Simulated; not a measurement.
# Iron, omega (AlB2-type) under LDA: ground state and equation of state, part 2 of 3

Aim: take iron in the omega (AlB2-type) structure, relax it, solve it on a dense k-mesh, then scale the cell to 7 volumes from 88 to 112 % of the relaxed one and try a fit of the equation of state. The start is ferromagnetic. The k-meshes are 9×9×13 for the relaxation; 13×13×17 for the dense run; 11×11×15 for the volumes.

DFT, LDA (PW92), plane waves (420 eV) with PAW, scalar-relativistic. The steps go on from the part before.

**4. At 88 % of the relaxed volume**

input.yaml reads:

```yaml
crystal:
  lattice:
    - [3.6201501762, 0.0, 0.0]
    - [-1.8100750881, 3.1351420181, 0.0]
    - [0.0, 0.0, 2.2760019747]
  atoms:
    - { symbol: Fe, position: [0.0, 0.0, 0.0], spin: -0.294 }
    - { symbol: Fe, position: [0.3333333333, 0.6666666667, 0.5], spin: 0.534 }
    - { symbol: Fe, position: [0.6666666667, 0.3333333333, 0.5], spin: 0.534 }
hamiltonian:
  xc: lda
  pseudopotentials:
    kind: paw
    paw:
      Fe: "pseudopotentials/Fe.paw"
basis:
  ecutwfc: 420
  fft_grid_basis: typed
kpoints:
  mp_grid: { grid: [11, 11, 15], shift: [0, 0, 0] }
magnetization:
  spin_polarized: true
scf:
  occupations: { method: fermi_dirac, width: 0.05 }
  lower_state_search: "off"
output:
  stress: true
```

Command:

```sh
$ dft run input.yaml --threads 2 --pin off --max-ram 5120MiB --backend cpu --events-out ev --progress --plain --runs-dir out
```

The program printed, shortened:

```text
Warning: <dir> the record states the generating functional pbe (its physics header spells it `PBE`), which answers neither for hamiltonian.xc's functional nor for the lda family's — results may be inconsistent (PPs are generated against a specific XC)
Warning: RAYON_NUM_THREADS=2 ignored (pool sized by the plan → 2); use --threads N
[...]
Pseudopotentials: kind: paw
Pseudopotential: Fe, paw, valence charge 16, recommended cutoff 420 eV (normal), <dir>
Functional definition: SPW92
[...]
Crystal: 3 atoms, lattice volume = 25.832 Å³
Basis set: ecut = 420 eV, 499 PW (Γ)
Bands: 30, of which v1, the nominal top of the filled ones, is band 24 counted from 1 (23 counted from 0)
Symmetry: 24 space group operations
[...]
WARN: the starting moments were not kept: the SCF closed with an absolute magnetisation of 1.2e-5 μB, where they sum to 1.362 μB in size (3 sites). That is at most 0.1 of that sum. Measured as dr2_m measures the in/out step, that magnetisation stands 1.0e-10 eV from none, at or under the [...]
SCF converged after 27 iterations
Magnetization: 0.0000 μB (24.0000 up, 24.0000 down)
Absolute magnetization: 0.0000 μB (∫|ρ↑−ρ↓|, with the PAW one-centre terms)
Spin contamination: 0.0000 ħ² per cell (⟨S²⟩ above its minimum at these occupations)
Per-site moments (μB) at R_I (Å): [(-1.7589117263537845e-6, 0.9388508145637502), (4.855555547570582e-6, 0.8621640549780378), (4.855555547268902e-6, 0.8621640549780378)]
Free energy (F): -13259.239155 eV
[...]
E sigma→0 (E₀):  -13259.221588 eV
Entropy (-TS):   -0.035135 eV (-11.712 meV/atom)
Fermi energy:    25.466706 eV
[...]
--- Stress (GPa, compression-positive) ---
       55.825480       0.000000       0.000000
        0.000000      55.825480       0.000000
        0.000000       0.000000      49.925439
  P = ⅓ Tr σ = 53.8588 GPa (538.588 kbar)
```

Run time: 14 s. Hardware: 2 threads of Arm Neoverse V2, shared host; peak memory 0.39 GiB.

**5. At 92 % of the relaxed volume**

Edit input.yaml of step 4 so:

```diff
@@ -2,5 +2,5 @@
   lattice:
-    - [3.6201501762, 0.0, 0.0]
-    - [-1.8100750881, 3.1351420181, 0.0]
-    - [0.0, 0.0, 2.2760019747]
+    - [3.6741902356, 0.0, 0.0]
+    - [-1.8370951178, 3.1819420823, 0.0]
+    - [0.0, 0.0, 2.3099771624]
   atoms:
```

Command:

```sh
$ dft run input.yaml --threads 2 --pin off --max-ram 5120MiB --backend cpu --events-out ev --progress --plain --runs-dir out
```

The program printed, shortened:

```text
Warning: <dir> the record states the generating functional pbe (its physics header spells it `PBE`), which answers neither for hamiltonian.xc's functional nor for the lda family's — results may be inconsistent (PPs are generated against a specific XC)
Warning: RAYON_NUM_THREADS=2 ignored (pool sized by the plan → 2); use --threads N
[...]
[... 3 set-up lines as earlier in the session ...]
[...]
Crystal: 3 atoms, lattice volume = 27.006 Å³
Basis set: ecut = 420 eV, 511 PW (Γ)
Bands: 30, of which v1, the nominal top of the filled ones, is band 24 counted from 1 (23 counted from 0)
[... 1 set-up line as earlier in the session ...]
[...]
WARN: the starting moments were not kept: the SCF closed with an absolute magnetisation of 1.8e-5 μB, where they sum to 1.362 μB in size (3 sites). That is at most 0.1 of that sum. Measured as dr2_m measures the in/out step, that magnetisation stands 2.2e-10 eV from none, at or under the [...]
SCF converged after 29 iterations
Magnetization: 0.0000 μB (24.0000 up, 24.0000 down)
Absolute magnetization: 0.0000 μB (∫|ρ↑−ρ↓|, with the PAW one-centre terms)
Spin contamination: 0.0000 ħ² per cell (⟨S²⟩ above its minimum at these occupations)
Per-site moments (μB) at R_I (Å): [(-3.953833071787659e-6, 0.9528655794900001), (6.903261791458902e-6, 0.8750340726416205), (6.9032617913733065e-6, 0.8750340726416205)]
Free energy (F): -13259.547134 eV
[...]
E sigma→0 (E₀):  -13259.528416 eV
Entropy (-TS):   -0.037436 eV (-12.479 meV/atom)
Fermi energy:    24.168395 eV
[...]
--- Stress (GPa, compression-positive) ---
       32.296445       0.000000       0.000000
        0.000000      32.296445       0.000000
        0.000000       0.000000      28.562617
  P = ⅓ Tr σ = 31.0518 GPa (310.518 kbar)
```

Run time: 19 s. Hardware: 2 threads of Arm Neoverse V2, shared host; peak memory 0.4 GiB.

**6. At 96 % of the relaxed volume**

Edit input.yaml of step 5 so:

```diff
@@ -2,5 +2,5 @@
   lattice:
-    - [3.6741902356, 0.0, 0.0]
-    - [-1.8370951178, 3.1819420823, 0.0]
-    - [0.0, 0.0, 2.3099771624]
+    - [3.7266857599, 0.0, 0.0]
+    - [-1.86334288, 3.22740454, 0.0]
+    - [0.0, 0.0, 2.3429812952]
   atoms:
```

Command:

```sh
$ dft run input.yaml --threads 2 --pin off --max-ram 5120MiB --backend cpu --events-out ev --progress --plain --runs-dir out
```

The program printed, shortened:

```text
Warning: <dir> the record states the generating functional pbe (its physics header spells it `PBE`), which answers neither for hamiltonian.xc's functional nor for the lda family's — results may be inconsistent (PPs are generated against a specific XC)
Warning: RAYON_NUM_THREADS=2 ignored (pool sized by the plan → 2); use --threads N
[...]
[... 3 set-up lines as earlier in the session ...]
[...]
Crystal: 3 atoms, lattice volume = 28.180 Å³
Basis set: ecut = 420 eV, 559 PW (Γ)
Bands: 30, of which v1, the nominal top of the filled ones, is band 24 counted from 1 (23 counted from 0)
[... 1 set-up line as earlier in the session ...]
[...]
WARN: the starting moments were not kept: the SCF closed with an absolute magnetisation of 6.2e-5 μB, where they sum to 1.362 μB in size (3 sites). That is at most 0.1 of that sum. Measured as dr2_m measures the in/out step, that magnetisation stands 2.7e-9 eV from none, at or under the [...]
SCF converged after 30 iterations
Magnetization: 0.0000 μB (24.0000 up, 24.0000 down)
Absolute magnetization: 0.0001 μB (∫|ρ↑−ρ↓|, with the PAW one-centre terms)
Spin contamination: 0.0000 ħ² per cell (⟨S²⟩ above its minimum at these occupations)
Per-site moments (μB) at R_I (Å): [(-8.010104914233062e-6, 0.96647978427), (2.573446291657912e-5, 0.8875362484993282), (2.5734462916455312e-5, 0.8875362484993282)]
Free energy (F): -13259.705395 eV
[...]
E sigma→0 (E₀):  -13259.685511 eV
Entropy (-TS):   -0.039768 eV (-13.256 meV/atom)
Fermi energy:    22.975268 eV
[...]
--- Stress (GPa, compression-positive) ---
       13.472466       0.000000       0.000000
        0.000000      13.472466       0.000000
        0.000000       0.000000      11.511807
  P = ⅓ Tr σ = 12.8189 GPa (128.189 kbar)
```

Run time: 17 s. Hardware: 2 threads of Arm Neoverse V2, shared host; peak memory 0.4 GiB.

**7. At 100 % of the relaxed volume**

Edit input.yaml of step 6 so:

```diff
@@ -2,5 +2,5 @@
   lattice:
-    - [3.7266857599, 0.0, 0.0]
-    - [-1.86334288, 3.22740454, 0.0]
-    - [0.0, 0.0, 2.3429812952]
+    - [3.7777425943, 0.0, 0.0]
+    - [-1.8888712972, 3.2716210556, 0.0]
+    - [0.0, 0.0, 2.3750809182]
   atoms:
```

Command:

```sh
$ dft run input.yaml --threads 2 --pin off --max-ram 5120MiB --backend cpu --events-out ev --progress --plain --runs-dir out
```

The program printed, shortened:

```text
Warning: <dir> the record states the generating functional pbe (its physics header spells it `PBE`), which answers neither for hamiltonian.xc's functional nor for the lda family's — results may be inconsistent (PPs are generated against a specific XC)
Warning: RAYON_NUM_THREADS=2 ignored (pool sized by the plan → 2); use --threads N
[...]
[... 3 set-up lines as earlier in the session ...]
[...]
Crystal: 3 atoms, lattice volume = 29.354 Å³
Basis set: ecut = 420 eV, 559 PW (Γ)
[...]
Absolute magnetization: 1.3194 μB (∫|ρ↑−ρ↓|, with the PAW one-centre terms)
Spin contamination: 0.0939 ħ² per cell (⟨S²⟩ above its minimum at these occupations)
Per-site moments (μB) at R_I (Å): [(-0.25861679436297064, 0.9797208787575), (0.4973686224402308, 0.8996957902930702), (0.4973686224402307, 0.8996957902930702)]
Free energy (F): -13259.748059 eV
[...]
E sigma→0 (E₀):  -13259.729803 eV
Entropy (-TS):   -0.036511 eV (-12.170 meV/atom)
Fermi energy:    21.882278 eV
[...]
--- Stress (GPa, compression-positive) ---
       -0.245490      -0.000000       0.000000
       -0.000000      -0.245490       0.000000
        0.000000       0.000000      -1.071843
  P = ⅓ Tr σ = -0.5209 GPa (-5.209 kbar)
```

Wall time 18 s (2 threads of Arm Neoverse V2, shared host); peak memory 0.41 GiB.

**8. At 104 % of the relaxed volume**

Edit input.yaml of step 7 so:

```diff
@@ -2,5 +2,5 @@
   lattice:
-    - [3.7777425943, 0.0, 0.0]
-    - [-1.8888712972, 3.2716210556, 0.0]
-    - [0.0, 0.0, 2.3750809182]
+    - [3.8274554346, 0.0, 0.0]
+    - [-1.9137277173, 3.3146736382, 0.0]
+    - [0.0, 0.0, 2.4063355671]
   atoms:
```

Command:

```sh
$ dft run input.yaml --threads 2 --pin off --max-ram 5120MiB --backend cpu --events-out ev --progress --plain --runs-dir out
```

The program printed, shortened:

```text
Warning: <dir> the record states the generating functional pbe (its physics header spells it `PBE`), which answers neither for hamiltonian.xc's functional nor for the lda family's — results may be inconsistent (PPs are generated against a specific XC)
Warning: RAYON_NUM_THREADS=2 ignored (pool sized by the plan → 2); use --threads N
[...]
[... 3 set-up lines as earlier in the session ...]
[...]
Crystal: 3 atoms, lattice volume = 30.529 Å³
Basis set: ecut = 420 eV, 609 PW (Γ)
[...]
Absolute magnetization: 2.2255 μB (∫|ρ↑−ρ↓|, with the PAW one-centre terms)
Spin contamination: 0.2433 ħ² per cell (⟨S²⟩ above its minimum at these occupations)
Per-site moments (μB) at R_I (Å): [(-0.5487731639842659, 0.9926134214287501), (0.7846224768494099, 0.9115352505072563), (0.7846224768494096, 0.9115352505072563)]
Free energy (F): -13259.705972 eV
[...]
E sigma→0 (E₀):  -13259.687879 eV
Entropy (-TS):   -0.036185 eV (-12.062 meV/atom)
Fermi energy:    20.859087 eV
[...]
--- Stress (GPa, compression-positive) ---
       -9.667031      -0.000000       0.000000
       -0.000000      -9.667031       0.000000
        0.000000       0.000000     -11.523026
  P = ⅓ Tr σ = -10.2857 GPa (-102.857 kbar)
```

It took 20 s on 2 threads of Arm Neoverse V2, shared host; peak memory 0.41 GiB.

**9. At 108 % of the relaxed volume**

Edit input.yaml of step 8 so:

```diff
@@ -2,5 +2,5 @@
   lattice:
-    - [3.8274554346, 0.0, 0.0]
-    - [-1.9137277173, 3.3146736382, 0.0]
-    - [0.0, 0.0, 2.4063355671]
+    - [3.8759093814, 0.0, 0.0]
+    - [-1.9379546907, 3.3566359871, 0.0]
+    - [0.0, 0.0, 2.4367987449]
   atoms:
```

Command:

```sh
$ dft run input.yaml --threads 2 --pin off --max-ram 5120MiB --backend cpu --events-out ev --progress --plain --runs-dir out
```

The program printed, shortened:

```text
Warning: <dir> the record states the generating functional pbe (its physics header spells it `PBE`), which answers neither for hamiltonian.xc's functional nor for the lda family's — results may be inconsistent (PPs are generated against a specific XC)
Warning: RAYON_NUM_THREADS=2 ignored (pool sized by the plan → 2); use --threads N
[...]
[... 3 set-up lines as earlier in the session ...]
[...]
Crystal: 3 atoms, lattice volume = 31.703 Å³
Basis set: ecut = 420 eV, 633 PW (Γ)
[...]
Absolute magnetization: 3.1139 μB (∫|ρ↑−ρ↓|, with the PAW one-centre terms)
Spin contamination: 0.4595 ħ² per cell (⟨S²⟩ above its minimum at these occupations)
Per-site moments (μB) at R_I (Å): [(-0.8684122088272372, 1.0051794822712499), (1.049338336610761, 0.9230748964468388), (1.0493383366107611, 0.9230748964468388)]
Free energy (F): -13259.604592 eV
[...]
E sigma→0 (E₀):  -13259.588229 eV
Entropy (-TS):   -0.032726 eV (-10.909 meV/atom)
Fermi energy:    19.919192 eV
[...]
--- Stress (GPa, compression-positive) ---
      -15.631971      -0.000000       0.000000
       -0.000000     -15.631971       0.000000
        0.000000       0.000000     -20.259598
  P = ⅓ Tr σ = -17.1745 GPa (-171.745 kbar)
```

Run time: 23 s. Hardware: 2 threads of Arm Neoverse V2, shared host; peak memory 0.42 GiB.

(Part 2 of 3 ends here.)
